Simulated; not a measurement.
# TiOsC4N4: from a guess to a relaxed structure, part 2 of 2

Aim: relax a trial structure of TiOsC4N4 and see where it ends.

DFT PBE, scalar-relativistic, plane waves, PAW.

## Step 4: Final relaxation

The end of the coarse run is made exact in the group found at a tolerance of 0.06 Å and reduced to its primitive cell. The moments had died out, so spin is switched off.

The input, input.yaml:

```yaml
crystal:
  lattice:
    - [5.9330294345, 0.0, 0.0]
    - [0.0, 5.9330294345, 0.0]
    - [0.0, 0.0, 5.9330294345]
  atoms:
    - { symbol: Ti, position: [0.0, 0.0, 0.0] }
    - { symbol: Os, position: [0.5, 0.5, 0.5] }
    - { symbol: C, position: [0.1985357421, 0.1985357421, 0.1985357421] }
    - { symbol: C, position: [0.1985357421, 0.8014642579, 0.8014642579] }
    - { symbol: C, position: [0.8014642579, 0.1985357421, 0.8014642579] }
    - { symbol: C, position: [0.8014642579, 0.8014642579, 0.1985357421] }
    - { symbol: "N", position: [0.3151058784, 0.3151058784, 0.3151058784] }
    - { symbol: "N", position: [0.3151058784, 0.6848941216, 0.6848941216] }
    - { symbol: "N", position: [0.6848941216, 0.3151058784, 0.6848941216] }
    - { symbol: "N", position: [0.6848941216, 0.6848941216, 0.3151058784] }
basis:
  ecutwfc: 420
kpoints:
  mp_grid: { grid: [6, 6, 6] }
hamiltonian:
  xc: pbe
scf:
  occupations: { method: gaussian, width: 0.1 }
output:
  forces: true
  stress: true
  eigenvalues: true
relax:
  adjacent_minimum: "off"
  f_tol: 0.01
  max_steps: 80
  cell: { stress_tol: 0.05 }
```

Run with:

```
> dft run input.yaml --threads 1 --pin off --max-ram 2560MiB --backend cpu --events-out ev --progress --plain --runs-dir out
```

What it wrote:

```text
Warning: RAYON_NUM_THREADS=1 ignored (pool sized by the plan → 1); use --threads N
Engine: dft, x86_64-unknown-linux-gnu
Pseudopotentials: kind: paw
Pseudopotential: Ti, paw, valence charge 12, recommended cutoff 420 eV (normal), Ti.paw
Pseudopotential: Os, paw, valence charge 16, recommended cutoff 420 eV (normal), Os.paw
Pseudopotential: C, paw, valence charge 4, recommended cutoff 420 eV (normal), C.paw
Pseudopotential: N, paw, valence charge 5, recommended cutoff 420 eV (normal), N.paw
Functional definition: PBE
  parameter kappa = 0.804
  parameter beta = 0.06672455060314922
  exchange = pbe_x(kappa = kappa, mu = beta*pi^2/3)
  correlation = pbe_c(beta = beta)
Crystal: 10 atoms, lattice volume = 208.848 Å³
Basis set: ecut = 420 eV, 4067 PW (Γ), exchange–correlation on 80×80×80 points (8 copies of the dense FFT grid, shifted against one another)
Bands: 42, of which v1, the nominal top of the filled ones, is band 32 counted from 1 (31 counted from 0)
Symmetry: 24 space group operations
Space group: P-43m (ITA 215), of the structure as read, at distance tolerance 5.9e-5 Å
k-points: 20 of 216 (time reversal used)
Non-local potential: Ti, projectors of the file, l = 0: 3, l = 1: 2, l = 2: 3, l = 3: 1
Non-local potential: Os, projectors of the file, l = 0: 3, l = 1: 2, l = 2: 2, l = 3: 1
Non-local potential: C, projectors of the file, l = 0: 2, l = 1: 2, l = 2: 1
Non-local potential: N, projectors of the file, l = 0: 2, l = 1: 2, l = 2: 1
PAW form: soft (Blöchl's): semilocal exchange-correlation on the pseudo side does not see the compensation charge
PAW one-centre angular grid: Ti, 590 points (default); XC on 64 Gauss nodes
PAW one-centre angular grid: Os, 590 points (default); XC on 64 Gauss nodes
PAW one-centre angular grid: C, 110 points (default); XC on 64 Gauss nodes
PAW one-centre angular grid: N, 110 points (default); XC on 64 Gauss nodes
Initial density: superposition of atomic densities (neutral atoms: chi_scale 0, normalization atom), corrected by the library's trained network
Initial wavefunctions: pseudopotential atomic-orbital guess
Functional: x = pbe(κ = 0.804, μ = 0.2195149727645171), c = pbe(β = 0.06672455060314922)
SCF iter   1: F=—  HF=-16417.960088 eV  |F-HF|=—  |Δ(HF+E_count)|=         —  Δρ=7.70e-3  dr2=2.49e-1  ethr=1.77e-3  ⟨swp⟩=5.2  Hψ=3337  notcnv=0
preconditioner: auto → LDOS  [metal: Δε(μ)=0.028 eV  Ē_g=9.828 eV  σ=0.100 eV  W_gap=0.16  n_scr=32 (ndim 8)  ℏωp=17.8 eV  f_vac=0.288  D(μ)=10.99/eV (n_scr^D=92)  β→1.0]
SCF iter   2: F=—  HF=-16417.957091 eV  |F-HF|=—  |Δ(HF+E_count)|=   3.00e-3  Δρ=4.05e-3  dr2=7.99e-2  ethr=3.90e-4  ⟨swp⟩=2.0  Hψ=1100  notcnv=0  defer=24
SCF iter   3: F=—  HF=-16417.950234 eV  |F-HF|=—  |Δ(HF+E_count)|=   6.86e-3  Δρ=2.32e-3  dr2=2.50e-2  ethr=1.25e-4  ⟨swp⟩=2.0  Hψ=1000  notcnv=0  defer=24
SCF iter   4: F=—  HF=-16417.948147 eV  |F-HF|=—  |Δ(HF+E_count)|=   2.09e-3  Δρ=7.73e-4  dr2=2.02e-3  ethr=3.91e-5  ⟨swp⟩=2.8  Hψ=1136  notcnv=0  defer=24
SCF iter   5: F=—  HF=-16417.948009 eV  |F-HF|=—  |Δ(HF+E_count)|=   1.38e-4  Δρ=3.50e-4  dr2=3.88e-4  ethr=3.15e-6  ⟨swp⟩=2.1  Hψ=1124  notcnv=0  defer=24
SCF iter   6: F=—  HF=-16417.947985 eV  |F-HF|=—  |Δ(HF+E_count)|=   2.34e-5  Δρ=1.28e-4  dr2=5.98e-5  ethr=6.06e-7  ⟨swp⟩=2.1  Hψ=1178  notcnv=0  defer=24
SCF iter   7: F=—  HF=-16417.948291 eV  |F-HF|=—  |Δ(HF+E_count)|=   3.06e-4  Δρ=3.97e-5  dr2=4.97e-6  ethr=9.34e-8  ⟨swp⟩=1.2  Hψ=764  notcnv=0  defer=24
SCF iter   8: F=—  HF=-16417.948291 eV  |F-HF|=—  |Δ(HF+E_count)|=   2.54e-7  Δρ=1.26e-5  dr2=8.66e-7  ethr=7.77e-9  ⟨swp⟩=2.8  Hψ=1207  notcnv=0  defer=22
SCF iter   9: F=-16417.948291 eV  HF=-16417.948291 eV  |F-HF|=1.79e-8  |Δ(HF+E_count)|=   4.29e-8  Δρ=2.70e-6  dr2=2.85e-8  ethr=1.56e-10  ⟨swp⟩=8.8  Hψ=3468  notcnv=0
SCF 1 converged in 9 iterations: F = -16417.948291 eV  dr2 = 2.85e-8
relax step   1: F+E_penalty+E_count = -16417.94829127 eV  Δ(F+E_penalty+E_count) = +0.000e0 eV  max|allowed force component| = 1.820e-2 eV/Å  Δτ_max = 0.0000 Å  P = +0.152 GPa  Ω = 208.848 Å³  (9 SCF iters, dr2 threshold 1.00e-7 eV, accepted)
Crystal: 10 atoms, lattice volume = 209.223 Å³
Initial density: handed on by an earlier stage of this run
Initial wavefunctions: those handed on with the density
iter 1 solved again at ethr=6.05e-6 eV; its pass at ethr=3.10e-3 eV (dr2=3.87e-3 eV) is discarded
SCF iter   1: F=—  HF=-16417.947872 eV  |F-HF|=—  |Δ(HF+E_count)|=         —  Δρ=7.29e-4  dr2=3.73e-3  ethr=6.05e-6  ⟨swp⟩=1.0  Hψ=3202  notcnv=0
preconditioner: auto → LDOS  [metal: Δε(μ)=0.029 eV  Ē_g=9.853 eV  σ=0.100 eV  W_gap=0.16  n_scr=32 (ndim 8)  ℏωp=17.8 eV  f_vac=0.293  D(μ)=10.55/eV (n_scr^D=92)  β→1.0]
SCF iter   2: F=—  HF=-16417.947634 eV  |F-HF|=—  |Δ(HF+E_count)|=   2.38e-4  Δρ=2.72e-4  dr2=4.95e-4  ethr=5.83e-6  ⟨swp⟩=1.0  Hψ=840  notcnv=0
SCF iter   3: F=—  HF=-16417.947643 eV  |F-HF|=—  |Δ(HF+E_count)|=   9.27e-6  Δρ=1.36e-4  dr2=1.06e-4  ethr=7.74e-7  ⟨swp⟩=1.0  Hψ=840  notcnv=0
SCF iter   4: F=—  HF=-16417.947640 eV  |F-HF|=—  |Δ(HF+E_count)|=   3.82e-6  Δρ=4.09e-5  dr2=6.72e-6  ethr=1.66e-7  ⟨swp⟩=1.1  Hψ=841  notcnv=0
SCF iter   5: F=—  HF=-16417.947930 eV  |F-HF|=—  |Δ(HF+E_count)|=   2.90e-4  Δρ=2.26e-5  dr2=1.69e-6  ethr=1.05e-8  ⟨swp⟩=2.0  Hψ=1175  notcnv=0
SCF iter   6: F=—  HF=-16417.947930 eV  |F-HF|=—  |Δ(HF+E_count)|=   1.33e-7  Δρ=8.72e-6  dr2=3.07e-7  ethr=2.64e-9  ⟨swp⟩=2.0  Hψ=929  notcnv=0
SCF iter   7: F=-16417.947930 eV  HF=-16417.947930 eV  |F-HF|=2.13e-9  |Δ(HF+E_count)|=   1.33e-8  Δρ=1.61e-6  dr2=4.70e-9  ethr=8.97e-11  ⟨swp⟩=5.7  Hψ=3011  notcnv=0
SCF 2 converged in 7 iterations: F = -16417.947930 eV  dr2 = 4.70e-9
relax step   2: F+E_penalty+E_count = -16417.94792985 eV  Δ(F+E_penalty+E_count) = +3.614e-4 eV  max|allowed force component| = 1.003e-2 eV/Å  Δτ_max = 0.0010 Å  P = +0.031 GPa  Ω = 209.223 Å³  energy of the carried Pulay correction = -6.510e-4 eV  (7 SCF iters, dr2 threshold 5.74e-8 eV, accepted)
Crystal: 10 atoms, lattice volume = 209.358 Å³
iter 1 solved again at ethr=8.96e-7 eV; its pass at ethr=3.10e-3 eV (dr2=5.74e-4 eV) is discarded
SCF iter   1: F=—  HF=-16417.947447 eV  |F-HF|=—  |Δ(HF+E_count)|=         —  Δρ=2.81e-4  dr2=5.60e-4  ethr=8.96e-7  ⟨swp⟩=1.0  Hψ=3201  notcnv=0
preconditioner: auto → LDOS  [metal: Δε(μ)=0.030 eV  Ē_g=9.849 eV  σ=0.100 eV  W_gap=0.17  n_scr=32 (ndim 8)  ℏωp=17.8 eV  f_vac=0.293  D(μ)=10.50/eV (n_scr^D=92)  β→1.0]
SCF iter   2: F=—  HF=-16417.947414 eV  |F-HF|=—  |Δ(HF+E_count)|=   3.29e-5  Δρ=1.03e-4  dr2=6.85e-5  ethr=8.75e-7  ⟨swp⟩=1.0  Hψ=840  notcnv=0
SCF iter   3: F=—  HF=-16417.947727 eV  |F-HF|=—  |Δ(HF+E_count)|=   3.12e-4  Δρ=5.63e-5  dr2=1.88e-5  ethr=1.07e-7  ⟨swp⟩=1.0  Hψ=840  notcnv=0
SCF iter   4: F=—  HF=-16417.947734 eV  |F-HF|=—  |Δ(HF+E_count)|=   7.62e-6  Δρ=1.60e-5  dr2=1.13e-6  ethr=2.93e-8  ⟨swp⟩=1.0  Hψ=840  notcnv=0
SCF iter   5: F=—  HF=-16417.947723 eV  |F-HF|=—  |Δ(HF+E_count)|=   1.09e-5  Δρ=9.34e-6  dr2=2.62e-7  ethr=1.77e-9  ⟨swp⟩=2.0  Hψ=1107  notcnv=0
SCF iter   6: F=—  HF=-16417.947723 eV  |F-HF|=—  |Δ(HF+E_count)|=   2.69e-8  Δρ=3.21e-6  dr2=3.99e-8  ethr=4.10e-10  ⟨swp⟩=2.4  Hψ=1093  notcnv=0
SCF iter   7: F=-16417.947723 eV  HF=-16417.947723 eV  |F-HF|=2.91e-10  |Δ(HF+E_count)|=   1.97e-9  Δρ=6.85e-7  dr2=6.26e-10  ethr=9.82e-12  ⟨swp⟩=5.0  Hψ=2917  notcnv=0
SCF 3 converged in 7 iterations: F = -16417.947723 eV  dr2 = 6.26e-10
relax step   3: F+E_penalty+E_count = -16417.94772331 eV  Δ(F+E_penalty+E_count) = +2.065e-4 eV  max|allowed force component| = 2.469e-3 eV/Å  Δτ_max = 0.0003 Å  P = -0.004 GPa  Ω = 209.358 Å³  energy of the carried Pulay correction = -8.839e-4 eV  (7 SCF iters, dr2 threshold 6.28e-9 eV, accepted)
Initial wavefunctions: pseudopotential atomic-orbital guess (no wavefunctions were taken with the density)
iter 1 solved again at ethr=3.20e-6 eV; its pass at ethr=3.10e-3 eV (dr2=2.05e-3 eV) is discarded
SCF iter   1: F=—  HF=-16417.948256 eV  |F-HF|=—  |Δ(HF+E_count)|=         —  Δρ=1.36e-5  dr2=2.14e-7  ethr=3.20e-6  ⟨swp⟩=3.0  Hψ=4999  notcnv=0
eigensolver tolerance schedule: the retry pair's looser diagonalisation over-reported the residual by 9565.22 of it (diagonalisation noise at an unbounded share of the residual, at the tolerance the schedule requests for it); recorded, not acted on — ethr = c·dr2/N_el stays at c = 1.0e-1
preconditioner: auto → LDOS  [metal: Δε(μ)=0.031 eV  Ē_g=9.848 eV  σ=0.100 eV  W_gap=0.17  n_scr=32 (ndim 8)  ℏωp=17.8 eV  f_vac=0.293  D(μ)=10.47/eV (n_scr^D=92)  β→1.0]
SCF iter   2: F=—  HF=-16417.948564 eV  |F-HF|=—  |Δ(HF+E_count)|=   3.09e-4  Δρ=1.15e-5  dr2=1.80e-7  ethr=3.35e-10  ⟨swp⟩=3.9  Hψ=2019  notcnv=0
SCF iter   3: F=—  HF=-16417.948564 eV  |F-HF|=—  |Δ(HF+E_count)|=   5.26e-8  Δρ=4.97e-6  dr2=3.27e-8  ethr=2.82e-10  ⟨swp⟩=2.5  Hψ=1115  notcnv=0
SCF iter   4: F=—  HF=-16417.948564 eV  |F-HF|=—  |Δ(HF+E_count)|=   8.04e-9  Δρ=9.78e-7  dr2=1.51e-9  ethr=5.10e-11  ⟨swp⟩=2.3  Hψ=1270  notcnv=0
SCF iter   5: F=—  HF=-16417.948564 eV  |F-HF|=—  |Δ(HF+E_count)|=  2.91e-10  Δρ=3.57e-7  dr2=2.88e-10  ethr=2.36e-12  ⟨swp⟩=2.4  Hψ=1308  notcnv=0
SCF iter   6: F=-16417.948564 eV  HF=-16417.948564 eV  |F-HF|=6.91e-11  |Δ(HF+E_count)|=  2.18e-11  Δρ=1.98e-7  dr2=9.31e-11  ethr=1.00e-12  ⟨swp⟩=5.6  Hψ=2965  notcnv=0
SCF 4 converged in 6 iterations: F = -16417.948564 eV  dr2 = 9.31e-11
relax step   4: F+E_penalty+E_count = -16417.94856440 eV  Δ(F+E_penalty+E_count) = -8.411e-4 eV  max|allowed force component| = 2.488e-3 eV/Å  Δτ_max = 0.0000 Å  P = +0.002 GPa  Ω = 209.358 Å³  stress off target by 2.05e-3 GPa  SCF on the basis re-selected at this cell (its energy is not comparable with the rows above)  (6 SCF iters)
basis re-selected at this cell: Δ(F+E_penalty+E_count) = -8.411e-4 eV, ΔP = +0.006 GPa vs the last step (what re-selecting the basis moved, of the pressure what is left beyond the Pulay correction that the steps carried, after the strain that the cell walked since its last selection, with what the two solves' SCF thresholds leave and, on support functions, any second-order correction that the steps lacked; it is no measure of the basis error at this ecutwfc). This SCF's stress stands 2.05e-3 GPa from its target on what of the cell is left free (relax.cell.stress_tol is 5.00e-2 GPa) and its largest allowed force component is 2.49e-3 eV/Å (relax.f_tol is 1.00e-2 eV/Å): within both
SCF converged after 6 iterations
Free energy (F): -16417.948564 eV
Harris-Foulkes:  -16417.948564 eV  (|F-HF|=6.91e-11)
Internal energy: -16417.896237 eV  (E = F + TS)
E sigma→0 (E₀):  -16417.922401 eV
Entropy (-TS):   -0.052327 eV (-5.233 meV/atom)
Fermi energy:    2.528421 eV
--- Per-component energies (eV) ---
  E_band       = -959.959922
  E_kinetic    = 1687.499211
  E_local      = -6568.605594  (includes V_loc(G=0)·N_el)
  E_nonlocal   = 304.897583
  E_hartree    = 2512.074695
  E_xc         = -779.662792
  E_vxc        = -925.538934  (∫ρ·V_xc dr)
  E_paw        = -10964.930216  (= ΣΔE_a)
  E_vpaw       = -482.361784  (= ΣTr[D̂ρ^β])
  E_aug_tail   = 0.000439  (compensation charges beyond the density's cutoff)
  E_ewald      = -2609.169564
  E_smearing   = -0.052327  (= −TS)
  E_closure    = -0.000000  (closes the sum)
  Σ components = -16417.948564   (vs F -16417.948564, Δ=0.00e0)
--- Forces (eV/Å), atoms counted from 1 ---
  atom   1  Ti     0.00000000     0.00000000     0.00000000
  atom   2  Os    -0.00000000    -0.00000000    -0.00000000
  atom   3  C      0.00248806     0.00248806     0.00248806
  atom   4  C      0.00248806    -0.00248806    -0.00248806
  atom   5  C     -0.00248806     0.00248806    -0.00248806
  atom   6  C     -0.00248806    -0.00248806     0.00248806
  atom   7  N     -0.00246621    -0.00246621    -0.00246621
  atom   8  N     -0.00246621     0.00246621     0.00246621
  atom   9  N      0.00246621    -0.00246621     0.00246621
  atom  10  N      0.00246621     0.00246621    -0.00246621
  max |Σ_I F_I| component: 7.37e-17 eV/Å
--- Stress (GPa, compression-positive) ---
        0.002050      -0.000000      -0.000000
       -0.000000       0.002050       0.000000
       -0.000000       0.000000       0.002050
  P = ⅓ Tr σ = 0.0021 GPa (0.021 kbar)
--- Band table (eV; the first three rows and the last of 20) ---
  k-point 0: bands = ["-84.5771", "-54.5300", "-44.0816", "-44.0816", "-44.0816", "-30.8173", "-30.8173", "-30.8173", "-16.1275", "-15.9383", "-15.9383", "-15.9383", "-7.4827", "-6.7968", "-6.7968", "-6.7968", "-3.4678", "-3.4678", "-3.4556", "-2.6034", "-2.6034", "-2.6034", "-2.2122", "-2.2122", "-2.2122", "-1.9570", "-1.9570", "-1.9570", "0.7081", "0.7081", "2.3152", "2.3152", "2.3152", "3.6036", "3.6036", "4.3828", "4.3828", "4.3828", "6.5168", "6.5168", "6.5168", "6.7318"]
  k-point 1: bands = ["-84.5771", "-54.5300", "-44.0816", "-44.0816", "-44.0816", "-30.8173", "-30.8173", "-30.8173", "-16.1215", "-15.9443", "-15.9383", "-15.9383", "-7.4678", "-6.8203", "-6.7962", "-6.7962", "-3.4393", "-3.4388", "-3.4264", "-2.6223", "-2.6203", "-2.6203", "-2.2669", "-2.1977", "-2.1977", "-2.0364", "-1.9640", "-1.9640", "0.7587", "0.8474", "2.2305", "2.3623", "2.3623", "3.4281", "3.7009", "4.3425", "4.3509", "4.3509", "6.5888", "6.5888", "6.6658", "6.9330"]
  k-point 2: bands = ["-84.5771", "-54.5300", "-44.0816", "-44.0816", "-44.0816", "-30.8173", "-30.8173", "-30.8173", "-16.1080", "-15.9579", "-15.9383", "-15.9383", "-7.4344", "-6.8704", "-6.7950", "-6.7950", "-3.3894", "-3.3744", "-3.3463", "-2.6681", "-2.6511", "-2.6511", "-2.3797", "-2.1929", "-2.1725", "-2.1725", "-1.9769", "-1.9769", "0.8626", "1.1597", "2.0782", "2.4605", "2.4605", "3.0557", "3.8878", "4.2599", "4.2844", "4.2844", "6.7874", "6.7874", "6.9887", "7.4284"]
  k-point 19: bands = ["-84.5771", "-54.5300", "-44.0816", "-44.0816", "-44.0816", "-30.8173", "-30.8173", "-30.8173", "-16.0807", "-15.9528", "-15.9528", "-15.9528", "-7.5191", "-6.7883", "-6.7883", "-6.7883", "-3.2681", "-3.1610", "-3.1610", "-2.9702", "-2.9702", "-2.9702", "-2.3440", "-2.3440", "-2.3440", "-1.8381", "-1.8381", "-1.8381", "0.8690", "0.8690", "2.6021", "2.6021", "2.6021", "3.5978", "3.5978", "4.2355", "4.2355", "4.2355", "6.4567", "6.4567", "6.4567", "7.6575"]
--- Relaxed structure (3 steps of the walk, 3 accepted, 1 SCFs on fresh bases) ---
  F+E_penalty+E_count = -16417.94856440 eV   max|allowed force component| = 2.488e-3 eV/Å   (the final SCF, on the basis selected at the relaxed cell)
  cell:  # Å, volume = 209.3579 Å³
    - [5.937857633870917, -1.966053484895303e-34, 1.2839532962581571e-33]
    - [-3.8919834292825385e-34, 5.937857633870917, 0.0]
    - [1.2839532962581571e-33, 0.0, 5.937857633870917]
  atoms:
    - { symbol: Ti, position: [4.3400764956263136e-21, -1.7131880903784828e-21, -2.6268884052473113e-21] }
    - { symbol: Os, position: [0.49999999999999994, 0.49999999999999994, 0.49999999999999994] }
    - { symbol: C, position: [0.19866634347368278, 0.19866634347368278, 0.19866634347368278] }
    - { symbol: C, position: [0.19866634347368278, 0.8013336565263172, 0.8013336565263172] }
    - { symbol: C, position: [0.8013336565263172, 0.19866634347368278, 0.8013336565263172] }
    - { symbol: C, position: [0.8013336565263172, 0.8013336565263172, 0.19866634347368278] }
    - { symbol: N, position: [0.3151394340044192, 0.3151394340044192, 0.3151394340044192] }
    - { symbol: N, position: [0.3151394340044192, 0.6848605659955808, 0.6848605659955808] }
    - { symbol: N, position: [0.6848605659955808, 0.3151394340044192, 0.6848605659955808] }
    - { symbol: N, position: [0.6848605659955808, 0.6848605659955808, 0.3151394340044192] }
```

It took 81 s on 1 thread of AMD EPYC 7R43 (Zen 3), shared host; peak memory 0.55 GiB.

Step by step:

| step | energy from step 1 (eV/cell) | largest force component (eV/Å) | pressure (GPa) | volume (Å³) |
| --- | --- | --- | --- | --- |
| 1 | 0.0000 | 0.0182 | 0.15 | 208.85 |
| 2 | 0.0004 | 0.0100 | 0.03 | 209.22 |
| 3 | 0.0006 | 0.0025 | 0.00 | 209.36 |
| 4 | -0.0003 | 0.0025 | 0.00 | 209.36 |

Step 1 is the start. Step 4 repeats the geometry before it on a plane-wave basis chosen anew for that cell, so its energy need not be comparable with the rows above.

|  | before | after | change |
| --- | --- | --- | --- |
| a (Å) | 5.933 | 5.938 | +0.1 % |
| b (Å) | 5.933 | 5.938 | +0.1 % |
| c (Å) | 5.933 | 5.938 | +0.1 % |
| volume (Å³/atom) | 20.88 | 20.94 | +0.2 % |
| shortest distance (Å) | 1.198 | 1.198 | 0.0 % |
| space group (0.01 Å) | P-43m | P-43m | same |

The run keeps the 24 symmetry operations of the start, so it could not have lowered the symmetry.

## Step 5: Results

The summary covers parts 1 to 2. Changes of volume or cell count from the first structure of part 1.

| quantity | value |
| --- | --- |
| symmetry at the end (tolerance 0.05 Å) | space group P-43m (No. 215) |
| conventional cell | a = 5.938 Å, b = 5.938 Å, c = 5.938 Å, α = 90.00°, β = 90.00°, γ = 90.00° |
| volume | 20.94 Å³/atom |
| energy over the elements (uncorrected; H, N, O, F and Cl as molecules) | +0.61 eV/atom |
| gap on the mesh | none (metal) |

The space group P-43m (No. 215) is kept, and the volume per atom grows by 2.9 % from the first guess. The formation energy is positive, so the separate elements lie lower. No finished test with a distortion of lower symmetry is shown, so the end may be a saddle point. Spin-orbit coupling is left out for Os. Other magnetic orders were not searched.
